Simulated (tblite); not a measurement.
# GFN2-xTB run of CH2GaNO (GaH2(NCO))

What is the vertical ionisation energy of CH2GaNO (GaH2(NCO)) at GFN2-xTB? The job is set up through an ASE script.

Program for the calculation: tblite 0.8.0.

28 further runs of the same task are left out: 28 set aside as unsound or not needed.

**1. Starting point**

The species is CH2GaNO (6 atoms), meant as a singlet with charge 0. SMILES: `[H][Ga]([H])[N]=C=O`. The shape comes from GFN2-xTB, which is rough for such elements, and wasn't checked as a minimum.

Bond lengths: Ga1–N4 1.821 Å, N4–C5 1.197 Å, C5–O6 1.155 Å, Ga1–H2 1.546 Å, Ga1–H3 1.545 Å. Angles: Ga1–N4–C5 178.4°, N4–C5–O6 179.9°, H2–Ga1–N4 116.8°, H3–Ga1–N4 116.6°, H2–Ga1–H3 126.6°.

**2. Energy and gradient at GFN2-xTB**

Input file geom.xyz:

```xyz
6

Ga     0.634050     1.100680    -0.000710
H      2.176110     1.007170     0.048140
H     -0.210390     2.394530    -0.031980
N     -0.282780    -0.472230    -0.021410
C     -0.872970    -1.513430    -0.004830
O     -1.444020    -2.516730     0.010780
```

Input file run.py:

```python
import json
import numpy as np
from ase.io import read
from tblite.ase import TBLite
from ase.units import Debye

system = read("geom.xyz")
start = system.get_positions()

system.calc = TBLite(
    method="GFN2-xTB",
    multiplicity=1,
    accuracy=0.1,
    spin_polarization=1.0,
)
print(f"Potential energy: {system.get_potential_energy():.6f} eV")
print(f"Dipole: {np.linalg.norm(system.get_dipole_moment()) / Debye:.4f} D")
for a, q in zip(system, system.get_charges()):
    print(f"{a.symbol}{a.index + 1} {q:+.4f}")
print("Forces (eV/angstrom):")
for a, F in zip(system, system.get_forces()):
    print(f"{a.symbol:<2} {F[0]:11.6f} {F[1]:11.6f} {F[2]:11.6f}")
json.dump(dict(energy=system.get_potential_energy(), forces=system.get_forces().tolist(), dipole=system.get_dipole_moment().tolist(), charges=system.get_charges().tolist(),
               symbols=system.get_chemical_symbols(), start=start.tolist(), final=system.positions.tolist()), open("results.json", "w"))
```

On the command line:

```
$ python run.py
```

What it wrote:

```text
------------------------------------------------------------
  cycle        total energy    energy error   density error
------------------------------------------------------------
      1     -11.10742068894  -1.1250867E+01   4.9674781E-01
      2     -11.33679589402  -2.2937521E-01   2.7511390E-01
      3     -11.31502638358   2.1769510E-02   1.4811130E-01
      4     -11.36107994160  -4.6053558E-02   5.8383238E-02
      5     -11.36152688147  -4.4693986E-04   9.9473353E-03
      6     -11.36194107666  -4.1419519E-04   2.0775691E-03
      7     -11.36195143964  -1.0362980E-05   6.9966574E-04
      8     -11.36195203354  -5.9390398E-07   5.4810826E-04
      9     -11.36195330045  -1.2669083E-06   6.5978404E-05
     10     -11.36195331217  -1.1715915E-08   1.9320523E-05
     11     -11.36195331341  -1.2447821E-09   2.9937867E-06
     12     -11.36195331342  -1.0448531E-11   9.8645774E-07
------------------------------------------------------------

 total:                                   0.004 sec
Potential energy: -309.174498 eV
Dipole: 2.7316 D
Ga1 +0.2269
H2 -0.0218
H3 -0.0215
N4 -0.2607
C5 +0.3414
O6 -0.2642
Forces (eV/angstrom):
Ga    0.002087    0.003959    0.000129
H    -0.001715    0.002173   -0.002005
H     0.001969   -0.000272   -0.001904
N    -0.015155   -0.032686    0.004813
C     0.013895    0.028600    0.006739
O    -0.001081   -0.001774   -0.007773
```

Wall time 0.71 s (1 thread of Intel Xeon at 2.70GHz, shared host).

**3. The doublet cation**

Input file calc.py:

```python
# GFN2-xTB energy and gradient with ASE
import json
import numpy as np
from ase import Atoms
from ase.units import Bohr
from tblite.ase import TBLite
from ase.units import kJ, mol as mol_
from ase.units import Debye

molecule = Atoms(["Ga", "H", "H", "N", "C", "O"], positions=Bohr * np.array([
    [1.198181, 2.079984, -0.001342],
    [4.112252, 1.903275, 0.090971],
    [-0.397579, 4.525006, -0.060433],
    [-0.534377, -0.892385, -0.040459],
    [-1.649674, -2.859968, -0.009127],
    [-2.728802, -4.755930, 0.020371],
]))
start = molecule.get_positions()

molecule.calc = TBLite(
    method="GFN2-xTB",
    charge=1,
    multiplicity=2,
    accuracy=0.1,
    spin_polarization=1.0,
)
print(f"E: {molecule.get_potential_energy() / (kJ / mol_):.6f} kJ/mol")
print(f"Dipole: {np.linalg.norm(molecule.get_dipole_moment()) / Debye:.4f} D")
print("Charges:", np.round(molecule.get_charges(), 4))
print("Forces (eV/angstrom):")
for a, F in zip(molecule, molecule.get_forces()):
    print(f"{a.symbol:<2} {F[0]:11.6f} {F[1]:11.6f} {F[2]:11.6f}")
json.dump(dict(energy=molecule.get_potential_energy(), forces=molecule.get_forces().tolist(), dipole=molecule.get_dipole_moment().tolist(), charges=molecule.get_charges().tolist(),
               symbols=molecule.get_chemical_symbols(), start=start.tolist(), final=molecule.positions.tolist()), open("results.json", "w"))
```

On the command line:

```
$ python calc.py
```

What it wrote:

```text
------------------------------------------------------------
  cycle        total energy    energy error   density error
------------------------------------------------------------
      1     -10.60957341107  -1.0753020E+01   4.0210288E-01
      2     -10.80348662311  -1.9391321E-01   2.6188162E-01
      3     -10.77633723789   2.7149385E-02   2.0345179E-01
      4     -10.77812757071  -1.7903328E-03   1.1875411E-01
      5     -10.79745210067  -1.9324530E-02   9.5130645E-02
      6     -10.79966570013  -2.2135995E-03   8.7814744E-02
      7     -10.81518319260  -1.5517492E-02   1.2502116E-02
      8     -10.81413275096   1.0504416E-03   2.5680733E-02
      9     -10.81087282019   3.2599308E-03   4.7455637E-02
     10     -10.81413754561  -3.2647254E-03   2.5846725E-02
     11     -10.81527901471  -1.1414691E-03   9.1415324E-03
     12     -10.81516829610   1.1071861E-04   1.1649445E-02
     13     -10.81544754789  -2.7925178E-04   1.0045147E-03
     14     -10.81544926836  -1.7204755E-06   6.2767384E-04
     15     -10.81544960828  -3.3991821E-07   6.1290229E-04
     16     -10.81545012655  -5.1827035E-07   1.6484979E-04
     17     -10.81545014774  -2.1183959E-08   6.5071230E-05
     18     -10.81545015194  -4.2034252E-09   1.7373527E-05
     19     -10.81545015250  -5.5978333E-10   6.9492707E-06
     20     -10.81545015258  -8.5250917E-11   1.9986814E-06
------------------------------------------------------------

 total:                                   0.006 sec
E: -28395.960469 kJ/mol
Dipole: 6.0589 D
Charges: [ 0.4677  0.2039  0.2034 -0.1765  0.3796 -0.0781]
Forces (eV/angstrom):
Ga   -0.155303   -0.249261   -0.007676
H     0.445487   -0.097190    0.012289
H    -0.301974    0.338368   -0.012807
N     0.772571    1.332413   -0.004899
C    -1.561857   -2.727171    0.041683
O     0.801075    1.402841   -0.028590
```

Wall time 0.2 s (1 thread of Intel Xeon at 2.70GHz, shared host).

**4. Results**

At GFN2-xTB:

```
                                          quantity         value
                     singlet CH2GaNO: total energy  -11.36195 Eh
                    singlet CH2GaNO: dipole moment        2.73 D
         singlet CH2GaNO: largest force on an atom    0.036 eV/Å
                      doublet cation: total energy  -10.81545 Eh
          doublet cation: largest force on an atom    3.143 eV/Å
vertical ionisation energy (to the doublet cation)     14.871 eV
```

The vertical ionisation energy comes to 14.87 eV (1435 kJ/mol). xTB total energies overstate such differences by several eV unless an empirical shift is taken off; none is applied here. Mulliken charges (doublet cation) run from -0.18 on N4 to +0.47 on Ga1.
